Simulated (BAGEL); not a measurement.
# GeH2BrCl (SMILES [Cl][GeH2][Br]) at B3LYP/def2-SVP (density fitting with qzvpp-jkfit)

Aim: the energy change on altering one bond length of GeH2BrCl at B3LYP/def2-SVP (density fitting with qzvpp-jkfit), from 2 runs. 

The results are computed with BAGEL 1.2.2.

## (1) The structure to begin with

GeH2BrCl: 5 atoms, total charge 0, spin state singlet. SMILES: `[Cl][GeH2][Br]`. The shape is that of a PBE0-D4/def2-TZVP optimisation.

Bond lengths: Cl1–Ge2 2.141 Å, Ge2–Br3 2.293 Å, Ge2–H4 1.529 Å, Ge2–H5 1.529 Å. Angles: Cl1–Ge2–Br3 108.7°, Cl1–Ge2–H4 108.0°, Cl1–Ge2–H5 108.0°, Br3–Ge2–H4 108.3°, Br3–Ge2–H5 108.3°, H4–Ge2–H5 115.4°.

## (2) The energy at B3LYP/def2-SVP (density fitting with qzvpp-jkfit)

dft.json reads:

```json
{ "bagel": [

{
  "title": "molecule",
  "basis": "svp",
  "df_basis": "qzvpp-jkfit",
  "angstrom": true,
  "geometry": [
    { "atom": "Cl", "xyz": [      -1.724600,       0.413900,       1.007300 ] },
    { "atom": "Ge", "xyz": [       0.005200,       0.029700,      -0.194800 ] },
    { "atom": "Br", "xyz": [       1.631600,      -0.892800,       1.133200 ] },
    { "atom": "H", "xyz": [      -0.380900,      -0.993400,      -1.263200 ] },
    { "atom": "H", "xyz": [       0.518600,       1.369000,      -0.723800 ] }
  ]
},

{ "title": "ks", "xc_func": "b3lyp" },

{ "title": "print", "file": "orbitals.molden", "orbitals": true }

]}
```

Launch:

```bash
BAGEL_NUM_THREADS=1 BAGEL dft.json > dft.out
```

What it wrote:

```text
* using 1 threads per process

  ===============================================================
  ===============================================================

  *** Geometry ***

  { "atom" : "Cl", "xyz" : [     -3.259022,      0.782158,      1.903521 ] },
  { "atom" : "Ge", "xyz" : [      0.009827,      0.056125,     -0.368119 ] },
  { "atom" : "Br", "xyz" : [      3.083277,     -1.687147,      2.141438 ] },
  { "atom" : "H", "xyz" : [     -0.719797,     -1.877254,     -2.387102 ] },
  { "atom" : "H", "xyz" : [      0.980012,      2.587035,     -1.367784 ] },

  Number of auxiliary basis functions:      696

  Since a DF basis is specified, we compute 2- and 3-index integrals:
    o Being stored without compression. Storage requirement is 0.047 GB

  Number of basis functions:       92
  Number of electrons      :       86

    * METHOD: MOLECULE                             1.84

  *** Kohn-Sham DFT ***

    * Removing 8033 points whose weight is below 1.00e-10
    * Grid points: 66497

  === Nuclear Repulsion ===
   520.4430931462

       - DIIS with orbital gradients will be used.

  === KS iteration (b3lyp / svp) ===
      0      -5012.32545342          0.14030155           1.11
      1      -4643.14121983          0.31076459           1.06
      2      -4795.96844577          0.12946001           1.04
      3      -4716.78898797          0.15924247           1.00
      4      -5063.82041995          0.18089869           1.10
      5      -5102.15630380          0.07116184           0.97
      6      -5109.62980485          0.04473581           1.05
      7      -5109.66358054          0.04721109           1.03
      8      -5087.67154489          0.15287392           1.10
      9      -5108.59326386          0.05635827           1.02
     10      -5111.72225828          0.01467989           0.97
     11      -5111.97748598          0.00611877           0.99
     12      -5112.00143313          0.00252418           1.14
     13      -5112.00517520          0.00042504           1.01
     14      -5112.00525685          0.00010863           1.04
     15      -5112.00526284          0.00001947           1.08
     16      -5112.00526298          0.00001065           1.03
     17      -5112.00526312          0.00000202           1.11
     18      -5112.00526313          0.00000081           0.99
     19      -5112.00526313          0.00000015           1.08
     20      -5112.00526313          0.00000002           1.12
     21      -5112.00526313          0.00000001           1.05
     22      -5112.00526313          0.00000000           1.17
    * SCF iteration converged.

    * Permanent dipole moment:
           (   -0.083776,    -0.121435,     0.671478) a.u.

    * METHOD: KS                                  25.07

    * METHOD: PRINT                                0.02

  ===============================================================
```

Run time: 28 s. Hardware: 1 thread of Intel Xeon at 2.50GHz (Skylake/Cascade Lake), shared host; peak memory 0.39 GiB.

## (3) The distorted shape, same level

calc.json reads:

```json
{ "bagel" : [

{
  "title" : "molecule",
  "basis" : "svp",
  "df_basis" : "qzvpp-jkfit",
  "angstrom" : true,
  "geometry" : [
    { "atom" : "Cl", "xyz" : [   -2.537781,    0.875139,    0.343316 ] },
    { "atom" : "Ge", "xyz" : [   -0.807981,    0.490939,   -0.858784 ] },
    { "atom" : "Br", "xyz" : [    1.631600,   -0.892800,    1.133200 ] },
    { "atom" : "H", "xyz" : [   -1.194081,   -0.532161,   -1.927184 ] },
    { "atom" : "H", "xyz" : [   -0.294581,    1.830239,   -1.387784 ] }
  ]
},
{
  "title" : "ks",
  "xc_func" : "b3lyp",
  "charge" : 0
},
{
  "title" : "print",
  "file" : "orbitals.molden",
  "orbitals" : true
}

]}
```

Launch:

```bash
BAGEL_NUM_THREADS=1 BAGEL calc.json > calc.out
```

What it wrote:

```text
* using 1 threads per process

  ===============================================================
  ===============================================================

  *** Geometry ***

  { "atom" : "Cl", "xyz" : [     -4.795711,      1.653773,      0.648773 ] },
  { "atom" : "Ge", "xyz" : [     -1.526863,      0.927740,     -1.622867 ] },
  { "atom" : "Br", "xyz" : [      3.083277,     -1.687147,      2.141438 ] },
  { "atom" : "H", "xyz" : [     -2.256486,     -1.005639,     -3.641850 ] },
  { "atom" : "H", "xyz" : [     -0.556677,      3.458650,     -2.622532 ] },

  Number of auxiliary basis functions:      696

  Since a DF basis is specified, we compute 2- and 3-index integrals:
    o Being stored without compression. Storage requirement is 0.047 GB

  Number of basis functions:       92
  Number of electrons      :       86

    * METHOD: MOLECULE                             1.15

  *** Kohn-Sham DFT ***

    * Removing 7104 points whose weight is below 1.00e-10
    * Grid points: 67426

  === Nuclear Repulsion ===
   412.4535877511

       - DIIS with orbital gradients will be used.

  === KS iteration (b3lyp / svp) ===
      0      -5013.38377423          0.13638623           1.18
      1      -4643.06151964          0.30394456           1.07
      2      -4775.73086325          0.09943213           1.05
      3      -4625.17464652          0.14336060           0.97
      4      -5055.41614280          0.11255455           0.90
      5      -5093.30628583          0.05491822           1.06
      6      -5109.97548556          0.04770877           0.86
      7      -5111.30397256          0.02767338           0.99
      8      -5060.25700348          0.11321419           1.00
      9      -5107.45227453          0.04819426           0.96
     10      -5111.49368148          0.01668895           0.91
     11      -5111.75729336          0.01230321           0.95
     12      -5111.91528123          0.00243619           1.09
     13      -5111.92051286          0.00069333           1.00
     14      -5111.92091790          0.00024460           1.03
     15      -5111.92096695          0.00002167           1.08
     16      -5111.92096707          0.00001757           0.97
     17      -5111.92096753          0.00000624           1.06
     18      -5111.92096759          0.00000135           1.04
     19      -5111.92096759          0.00000034           0.80
     20      -5111.92096759          0.00000015           0.97
     21      -5111.92096759          0.00000003           1.04
     22      -5111.92096759          0.00000002           1.04
     23      -5111.92096759          0.00000002           1.09
     24      -5111.92096759          0.00000001           1.06
    * SCF iteration converged.

    * Permanent dipole moment:
           (    1.089320,    -0.745798,     1.449775) a.u.

    * METHOD: KS                                  25.99

    * METHOD: PRINT                                0.02

  ===============================================================
```

Run time: 28 s. Hardware: 1 thread of Intel Xeon at 2.50GHz (Skylake/Cascade Lake), shared host; peak memory 0.39 GiB.

## (4) Results

At B3LYP/def2-SVP (density fitting with qzvpp-jkfit):

| quantity | value |
| --- | --- |
| first shape: total energy | -5112.00526 Eh |
| first shape: dipole moment | 1.75 D |
| first shape: HOMO energy | -8.14 eV |
| first shape: LUMO energy | -0.97 eV |
| first shape: HOMO–LUMO gap | 7.17 eV |
| distorted shape: total energy | -5111.92097 Eh |
| distorted shape: dipole moment | 4.98 D |
| distorted shape: HOMO energy | -6.83 eV |
| distorted shape: LUMO energy | -4.59 eV |
| distorted shape: HOMO–LUMO gap | 2.24 eV |
| energy change with the Ge2–Br3 bond stretched from 2.293 to 3.440 Å | 2.294 eV |

With the Ge2–Br3 bond stretched from 2.293 to 3.440 Å the energy rises by 2.29 eV (53 kcal/mol). The first shape isn't relaxed at this level, so the change isn't measured from a minimum. A restricted reference can't describe the breaking bond well at this length.
